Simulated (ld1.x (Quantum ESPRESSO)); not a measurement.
# At: generating and testing a TM potential, part 2 of 2

Do these settings give a usable potential? It is generated, then checked for transferability, scattering, ghosts and hardness.

ld1.x (Quantum ESPRESSO) 7.5; PBE, scalar-relativistic. Earlier steps stand in the parts before.

### Step 3. Configuration tests

At.test.in

```
 &input
   title='At', zed=85., rel=1, dft='PBE', iswitch=2,
   config='[Xe] 4f14 5d10 6s2 6p5'
 /
 &test
   file_pseudo='At.UPF', nconf=8,
   configts(1)='5d10 6s2 6p5',
   configts(2)='5d10 6s2 6p4',
   configts(3)='5d10 6s2 6p3',
   configts(4)='5d10 6s2 6p2',
   configts(5)='5d10 6s1 6p5',
   configts(6)='5d10 6s2 6p1',
   configts(7)='5d10 6s1 6p6',
   configts(8)='5d10 6s2 6p4.5'
 /
```

The run is started by

```sh
$ ld1.x < At.test.in > At.test.out
```

At.test.out, the pseudopotential blocks, each with the warnings that came before it:

```text
     ---------------------- Testing the pseudopotential ----------------------

     At
     scalar relativistic calculation

     atomic number is 85.00   valence charge is 17.00
     dft =PBE   lsd =0 sic =0 latt =0  beta=0.20 tr2=1.0E-14
     mesh =1285 r(mesh) = 100.21809 xmin = -7.00 dx = 0.01250

     n l     nl             e AE (Ry)        e PS (Ry)    De AE-PS (Ry)
     3 2     5D   1(10.00)       -2.91229       -2.91230        0.00001
     1 0     6S   1( 2.00)       -1.42396       -1.42396       -0.00000
     2 1     6P   1( 5.00)       -0.49001       -0.49001        0.00000

     eps = 4.3E-15  iter = 25

     Etot =  -45735.860677 Ry,  -22867.930339 Ha, -622268.085088 eV
     Etotps =  -261.972264 Ry,    -130.986132 Ha,   -3564.314231 eV

     Ekin =      96.871008 Ry,      48.435504 Ha,    1317.997213 eV
     Encl =    -431.243832 Ry,    -215.621916 Ha,   -5867.371241 eV
     Ehrt =     161.878625 Ry,      80.939312 Ha,    2202.470894 eV
     Ecxc =     -96.422252 Ry,     -48.211126 Ha,   -1311.891576 eV
     (Ecc =     -69.358393 Ry,     -34.679197 Ha,    -943.669015 eV)
     Epseu=       6.944187 Ry,       3.472094 Ha,      94.480479 eV

     ---------------------- End of pseudopotential test ----------------------

     ---------------------- Testing the pseudopotential ----------------------

     At
     scalar relativistic calculation

     atomic number is 85.00   valence charge is 17.00
     dft =PBE   lsd =0 sic =0 latt =0  beta=0.20 tr2=1.0E-14
     mesh =1285 r(mesh) = 100.21809 xmin = -7.00 dx = 0.01250

     n l     nl             e AE (Ry)        e PS (Ry)    De AE-PS (Ry)
     3 2     5D   1(10.00)       -3.57084       -3.56936       -0.00148
     1 0     6S   1( 2.00)       -2.04817       -2.04840        0.00023
     2 1     6P   1( 4.00)       -1.06332       -1.06359        0.00027

     eps = 6.1E-15  iter = 27

     Etot =  -45735.090097 Ry,  -22867.545049 Ha, -622257.600817 eV
     Etotps =  -261.201174 Ry,    -130.600587 Ha,   -3553.823014 eV
     dEtot_ae =       0.770580 Ry
     dEtot_ps =       0.771090 Ry,   Delta E=      -0.000511 Ry

     Ekin =      96.676991 Ry,      48.338496 Ha,    1315.357475 eV
     Encl =    -420.066210 Ry,    -210.033105 Ha,   -5715.291948 eV
     Ehrt =     151.309815 Ry,      75.654908 Ha,    2058.674914 eV
     Ecxc =     -95.879698 Ry,     -47.939849 Ha,   -1304.509741 eV
     (Ecc =     -69.358393 Ry,     -34.679197 Ha,    -943.669015 eV)
     Epseu=       6.757927 Ry,       3.378964 Ha,      91.946287 eV

     ---------------------- End of pseudopotential test ----------------------

     ---------------------- Testing the pseudopotential ----------------------

     At
     scalar relativistic calculation

     atomic number is 85.00   valence charge is 17.00
     dft =PBE   lsd =0 sic =0 latt =0  beta=0.20 tr2=1.0E-14
     mesh =1285 r(mesh) = 100.21809 xmin = -7.00 dx = 0.01250

     n l     nl             e AE (Ry)        e PS (Ry)    De AE-PS (Ry)
     3 2     5D   1(10.00)       -4.31089       -4.30576       -0.00514  !
     1 0     6S   1( 2.00)       -2.73701       -2.73730        0.00028
     2 1     6P   1( 3.00)       -1.69580       -1.69632        0.00052

     eps = 4.2E-15  iter = 25

     Etot =  -45733.715500 Ry,  -22866.857750 Ha, -622238.898465 eV
     Etotps =  -259.825479 Ry,    -129.912739 Ha,   -3535.105733 eV
     dEtot_ae =       2.145177 Ry
     dEtot_ps =       2.146785 Ry,   Delta E=      -0.001608 Ry

     Ekin =      96.379802 Ry,      48.189901 Ha,    1311.314003 eV
     Encl =    -407.528577 Ry,    -203.764288 Ha,   -5544.708756 eV
     Ehrt =     140.159443 Ry,      70.079722 Ha,    1906.966371 eV
     Ecxc =     -95.270384 Ry,     -47.635192 Ha,   -1296.219615 eV
     (Ecc =     -69.358393 Ry,     -34.679197 Ha,    -943.669015 eV)
     Epseu=       6.434238 Ry,       3.217119 Ha,      87.542264 eV

     ---------------------- End of pseudopotential test ----------------------

     BEWARE! Errors in PS-KS equations
     Warning: n=1, l=0 expected 0 nodes, found 1
     Warning: n=2, l=1 expected 0 nodes, found 1
     Warning: n=3, l=2 expected 0 nodes, found 1
     ---------------------- Testing the pseudopotential ----------------------

     At
     scalar relativistic calculation

     atomic number is 85.00   valence charge is 17.00
     dft =PBE   lsd =0 sic =0 latt =0  beta=0.20 tr2=1.0E-14
     mesh =1285 r(mesh) = 100.21809 xmin = -7.00 dx = 0.01250

     n l     nl             e AE (Ry)        e PS (Ry)    De AE-PS (Ry)
     3 2     5D   1(10.00)       -5.11648       -6.85200        1.73552  !
     1 0     6S   1( 2.00)       -3.47531       -5.06254        1.58723  !
     2 1     6P   1( 2.00)       -2.37418       -2.37657        0.00240

     eps = 3.8E-15  iter = 98

     Etot =  -45731.684975 Ry,  -22865.842487 Ha, -622211.271761 eV
     Etotps =  -256.355852 Ry,    -128.177926 Ha,   -3487.899057 eV
     dEtot_ae =       4.175703 Ry
     dEtot_ps =       5.616412 Ry,   Delta E=      -1.440709 Ry

     Ekin =      90.131838 Ry,      45.065919 Ha,    1226.306124 eV
     Encl =    -364.066242 Ry,    -182.033121 Ha,   -4953.373565 eV
     Ehrt =     106.261641 Ry,      53.130821 Ha,    1445.763282 eV
     Ecxc =     -93.282156 Ry,     -46.641078 Ha,   -1269.168391 eV
     (Ecc =     -69.358393 Ry,     -34.679197 Ha,    -943.669015 eV)
     Epseu=       4.599067 Ry,       2.299533 Ha,      62.573492 eV

     ---------------------- End of pseudopotential test ----------------------

     ---------------------- Testing the pseudopotential ----------------------

     At
     scalar relativistic calculation

     atomic number is 85.00   valence charge is 17.00
     dft =PBE   lsd =0 sic =0 latt =0  beta=0.20 tr2=1.0E-14
     mesh =1285 r(mesh) = 100.21809 xmin = -7.00 dx = 0.01250

     n l     nl             e AE (Ry)        e PS (Ry)    De AE-PS (Ry)
     3 2     5D   1(10.00)       -3.68825       -3.69765        0.00940  !
     1 0     6S   1( 1.00)       -2.12156       -2.12416        0.00260
     2 1     6P   1( 5.00)       -1.11603       -1.11630        0.00027

     eps = 6.3E-15  iter = 23

     Etot =  -45734.094983 Ry,  -22867.047492 Ha, -622244.061601 eV
     Etotps =  -260.204787 Ry,    -130.102393 Ha,   -3540.266481 eV
     dEtot_ae =       1.765694 Ry
     dEtot_ps =       1.767477 Ry,   Delta E=      -0.001783 Ry

     Ekin =      97.542773 Ry,      48.771386 Ha,    1327.137036 eV
     Encl =    -417.527217 Ry,    -208.763608 Ha,   -5680.747181 eV
     Ehrt =     149.632688 Ry,      74.816344 Ha,    2035.856429 eV
     Ecxc =     -95.664191 Ry,     -47.832095 Ha,   -1301.577621 eV
     (Ecc =     -69.358393 Ry,     -34.679197 Ha,    -943.669015 eV)
     Epseu=       5.811160 Ry,       2.905580 Ha,      79.064858 eV

     ---------------------- End of pseudopotential test ----------------------

     BEWARE! Errors in PS-KS equations
     ---------------------- Testing the pseudopotential ----------------------

     At
     scalar relativistic calculation

     atomic number is 85.00   valence charge is 17.00
     dft =PBE   lsd =0 sic =0 latt =0  beta=0.20 tr2=1.0E-14
     mesh =1285 r(mesh) = 100.21809 xmin = -7.00 dx = 0.01250

     n l     nl             e AE (Ry)        e PS (Ry)    De AE-PS (Ry)
     3 2     5D   1(10.00)       -5.97766       -6.85200        0.87434  !
     1 0     6S   1( 2.00)       -4.25365       -5.06254        0.80889  !
     2 1     6P   1( 1.00)       -3.09022       -3.09022        0.00000

     eps = 9.1E-15  iter = 15

     Etot =  -45728.957083 Ry,  -22864.478542 Ha, -622174.156906 eV
     Etotps =  -254.692932 Ry,    -127.346466 Ha,   -3465.273870 eV
     dEtot_ae =       6.903594 Ry
     dEtot_ps =       7.279332 Ry,   Delta E=      -0.375738 Ry

     Ekin =      91.794759 Ry,      45.897379 Ha,    1248.931318 eV
     Encl =    -364.066243 Ry,    -182.033122 Ha,   -4953.373584 eV
     Ehrt =     106.261642 Ry,      53.130821 Ha,    1445.763291 eV
     Ecxc =     -93.282156 Ry,     -46.641078 Ha,   -1269.168393 eV
     (Ecc =     -69.358393 Ry,     -34.679197 Ha,    -943.669015 eV)
     Epseu=       4.599067 Ry,       2.299534 Ha,      62.573497 eV

     ---------------------- End of pseudopotential test ----------------------

     ---------------------- Testing the pseudopotential ----------------------

     At
     scalar relativistic calculation

     atomic number is 85.00   valence charge is 17.00
     dft =PBE   lsd =0 sic =0 latt =0  beta=0.20 tr2=1.0E-14
     mesh =1285 r(mesh) = 100.21809 xmin = -7.00 dx = 0.01250

     n l     nl             e AE (Ry)        e PS (Ry)    De AE-PS (Ry)
     3 2     5D   1(10.00)       -3.02569       -3.03629        0.01060  !
     1 0     6S   1( 1.00)       -1.49306       -1.49533        0.00227
     2 1     6P   1( 6.00)       -0.53576       -0.53584        0.00008

     eps = 5.7E-15  iter = 25

     Etot =  -45734.915100 Ry,  -22867.457550 Ha, -622255.219860 eV
     Etotps =  -261.025465 Ry,    -130.512733 Ha,   -3551.432376 eV
     dEtot_ae =       0.945577 Ry
     dEtot_ps =       0.946799 Ry,   Delta E=      -0.001222 Ry

     Ekin =      97.717085 Ry,      48.858542 Ha,    1329.508669 eV
     Encl =    -428.790991 Ry,    -214.395496 Ha,   -5833.998639 eV
     Ehrt =     160.239531 Ry,      80.119766 Ha,    2180.169886 eV
     Ecxc =     -96.222080 Ry,     -48.111040 Ha,   -1309.168086 eV
     (Ecc =     -69.358393 Ry,     -34.679197 Ha,    -943.669015 eV)
     Epseu=       6.030990 Ry,       3.015495 Ha,      82.055795 eV

     ---------------------- End of pseudopotential test ----------------------

     ---------------------- Testing the pseudopotential ----------------------

     At
     scalar relativistic calculation

     atomic number is 85.00   valence charge is 17.00
     dft =PBE   lsd =0 sic =0 latt =0  beta=0.20 tr2=1.0E-14
     mesh =1285 r(mesh) = 100.21809 xmin = -7.00 dx = 0.01250

     n l     nl             e AE (Ry)        e PS (Ry)    De AE-PS (Ry)
     3 2     5D   1(10.00)       -3.22997       -3.22946       -0.00051
     1 0     6S   1( 2.00)       -1.72665       -1.72677        0.00012
     2 1     6P   1( 4.50)       -0.76812       -0.76824        0.00013

     eps = 2.5E-15  iter = 27

     Etot =  -45735.547077 Ry,  -22867.773539 Ha, -622263.818345 eV
     Etotps =  -261.658481 Ry,    -130.829240 Ha,   -3560.044989 eV
     dEtot_ae =       0.313600 Ry
     dEtot_ps =       0.313784 Ry,   Delta E=      -0.000184 Ry

     Ekin =      96.787401 Ry,      48.393700 Ha,    1316.859675 eV
     Encl =    -425.849465 Ry,    -212.924732 Ha,   -5793.977135 eV
     Ehrt =     156.697292 Ry,      78.348646 Ha,    2131.975275 eV
     Ecxc =     -96.161456 Ry,     -48.080728 Ha,   -1308.343259 eV
     (Ecc =     -69.358393 Ry,     -34.679197 Ha,    -943.669015 eV)
     Epseu=       6.867747 Ry,       3.433873 Ha,      93.440455 eV

     ---------------------- End of pseudopotential test ----------------------
```

2 tests gave no usable energy difference (5d10 6s2 6p2; 5d10 6s2 6p1).

Excitation and ionisation energies from 5d10 6s2 6p5, with the error of the potential.

| valence configuration | charge | ΔE all-electron (eV) | error AE − PS (meV) |
| --- | --- | --- | --- |
| 5d10 6s2 6p4 | +1 | 10.484 | -7.0 |
| 5d10 6s2 6p3 | +2 | 29.187 | -22 |
| 5d10 6s1 6p5 | +1 | 24.023 | -24 |
| 5d10 6s1 6p6 | 0 | 12.865 | -17 |
| 5d10 6s2 6p4.5 | +0.5 | 4.267 | -2.5 |

### Step 4. Scattering by logarithmic derivatives

Taken from the files of the generation run. The phase is arctan(r·u′/u) with u = r·R, unwrapped, with energies in Ry. A pole is an energy at which the radial function vanishes at the test radius. The pseudo phase is shifted by a multiple of π to meet the all-electron one at the reference energy. Levels narrower than the energy grid can be missing from the poles. The last column is the largest difference on the grid between −1 and +1 Ry.

```tsv
channel	radius (bohr)	reference (Ry)	poles AE	poles PS	window around the reference with phases within 0.05 rad (Ry)	largest difference near zero (rad)
s	2.46	-1.42	-0.25	-0.25	below 2.9	0.003
p	2.46	-0.49	1.76	-2.75, 1.77	-2.6 to 4.8	0.002
d	2.46	-2.91	-2.82, 4.85	-2.82, 4.73	the whole range	0.025
```

Phases (rad) along the scan:

```tsv
E (Ry)	d AE	d PS	p AE	p PS
-5.00	1.376	1.376	1.363	4.502
-4.48	1.360	1.360	1.347	4.484
-3.96	1.335	1.335	1.326	4.462
-3.44	1.275	1.275	1.299	4.430
-2.92	-1.284	-1.284	1.261	4.354
-2.40	-1.748	-1.748	1.203	1.223
-1.88	-1.805	-1.805	1.103	1.112
-1.36	-1.850	-1.851	0.892	0.898
-0.84	-1.905	-1.905	0.297	0.298
-0.32	-1.983	-1.985	-0.767	-0.767
0.20	-2.118	-2.123	-1.238	-1.237
0.72	-2.397	-2.411	-1.417	-1.415
1.24	-3.062	-3.102	-1.510	-1.509
1.76	-3.901	-3.934	-1.570	-1.570
2.28	-4.299	-4.316	-1.616	-1.617
2.80	-4.475	-4.486	-1.657	-1.659
3.32	-4.571	-4.580	-1.697	-1.702
3.84	-4.633	-4.641	-1.743	-1.753
4.36	-4.678	-4.686	-1.800	-1.823
4.88	-4.714	-4.722	-1.885	-1.940
```

### Step 5. Plane-wave convergence, by spherical Bessel functions

This step uses the generator's waves and projectors in a separate script. Basis: spherical Bessel functions vanishing at 20 bohr, q² up to the cutoff; potential fixed at the reference.

All-electron valence levels (Ry): 6s -1.4240, 6p -0.4900, 5d -2.9123. The lowest levels of each channel (Ry) by cutoff; the last column sums, over occupied levels, occupation times the distance from the level at 400 Ry. A positive value at high cutoff is not a bound level.

```tsv
cutoff (Ry)	s #1	s #2	p #1	p #2	d #1	f #1	Σ f·Δε (mRy)
8	-1.3472	-0.0452	-0.4793	0.0252	-0.4433	0.1138	24896.5
18	-4.6022	-1.2708	-0.4901	0.0251	-1.8083	0.1138	11346.5
40	-7.8600	-1.4158	-2.5760	-0.4900	-2.8437	0.1138	702.1
60	-7.8966	-1.4198	-2.7587	-0.4900	-2.9107	0.1138	24.2
70	-7.9023	-1.4220	-2.7617	-0.4900	-2.9120	0.1138	6.6
110	-7.9053	-1.4233	-2.7627	-0.4900	-2.9122	0.1138	1.9
140	-7.9055	-1.4236	-2.7629	-0.4900	-2.9123	0.1138	0.8
180	-7.9062	-1.4239	-2.7629	-0.4900	-2.9123	0.1138	0.2
400	-7.9064	-1.4240	-2.7629	-0.4900	-2.9123	0.1138	0.0
```

The sum stays within 10 mRy from 70 Ry and within 1 mRy from 140 Ry. The sum leaves out empty levels, which can need more. Ghost test: ghost states, bound below the all-electron valence or empty levels of the same l: s at -107.6 eV, p at -37.6 eV.

### Step 6. Outcome

What follows sums up all 2 parts.

| quantity | value |
| --- | --- |
| cutoffs for 10 and 1 mRy, occupied levels | 70 Ry and 140 Ry |
| bound ghosts | s at -107.57 eV, p at -37.59 eV |
| largest test error (AE − PS) | -24 meV, for 5d10 6s1 6p5 (2 tests unsolved) |
| largest phase difference near zero energy, channels read | 0.025 rad |

What this shows: A bound ghost (s, p) makes it unfit for use: electrons can fall into a state that the atom doesn't have. By total energies transferability is good where solved: the largest error is 24 meV on 24.0 eV, for 5d10 6s1 6p5. Atomic tests can pass in spite of a ghost, since they solve only for the levels asked. Of the tests 2 gave no usable energy difference, which is a warning in itself. The potential is of middling hardness: the looser tolerance needs 70 Ry. The slowest occupied level is 6s: taken alone it needs 110 Ry to come within 1 mRy, against 70 Ry for 5d. Near zero energy the phases of the channels with partial waves agree within 0.025 rad. The pseudo curves have a pole with no partner nearby in the atom's: p at -2.75 Ry.

Cost: the run behind this took 2.4 s (wall time) on one thread of Arm Neoverse V1. The machine was shared, so the time is rough.
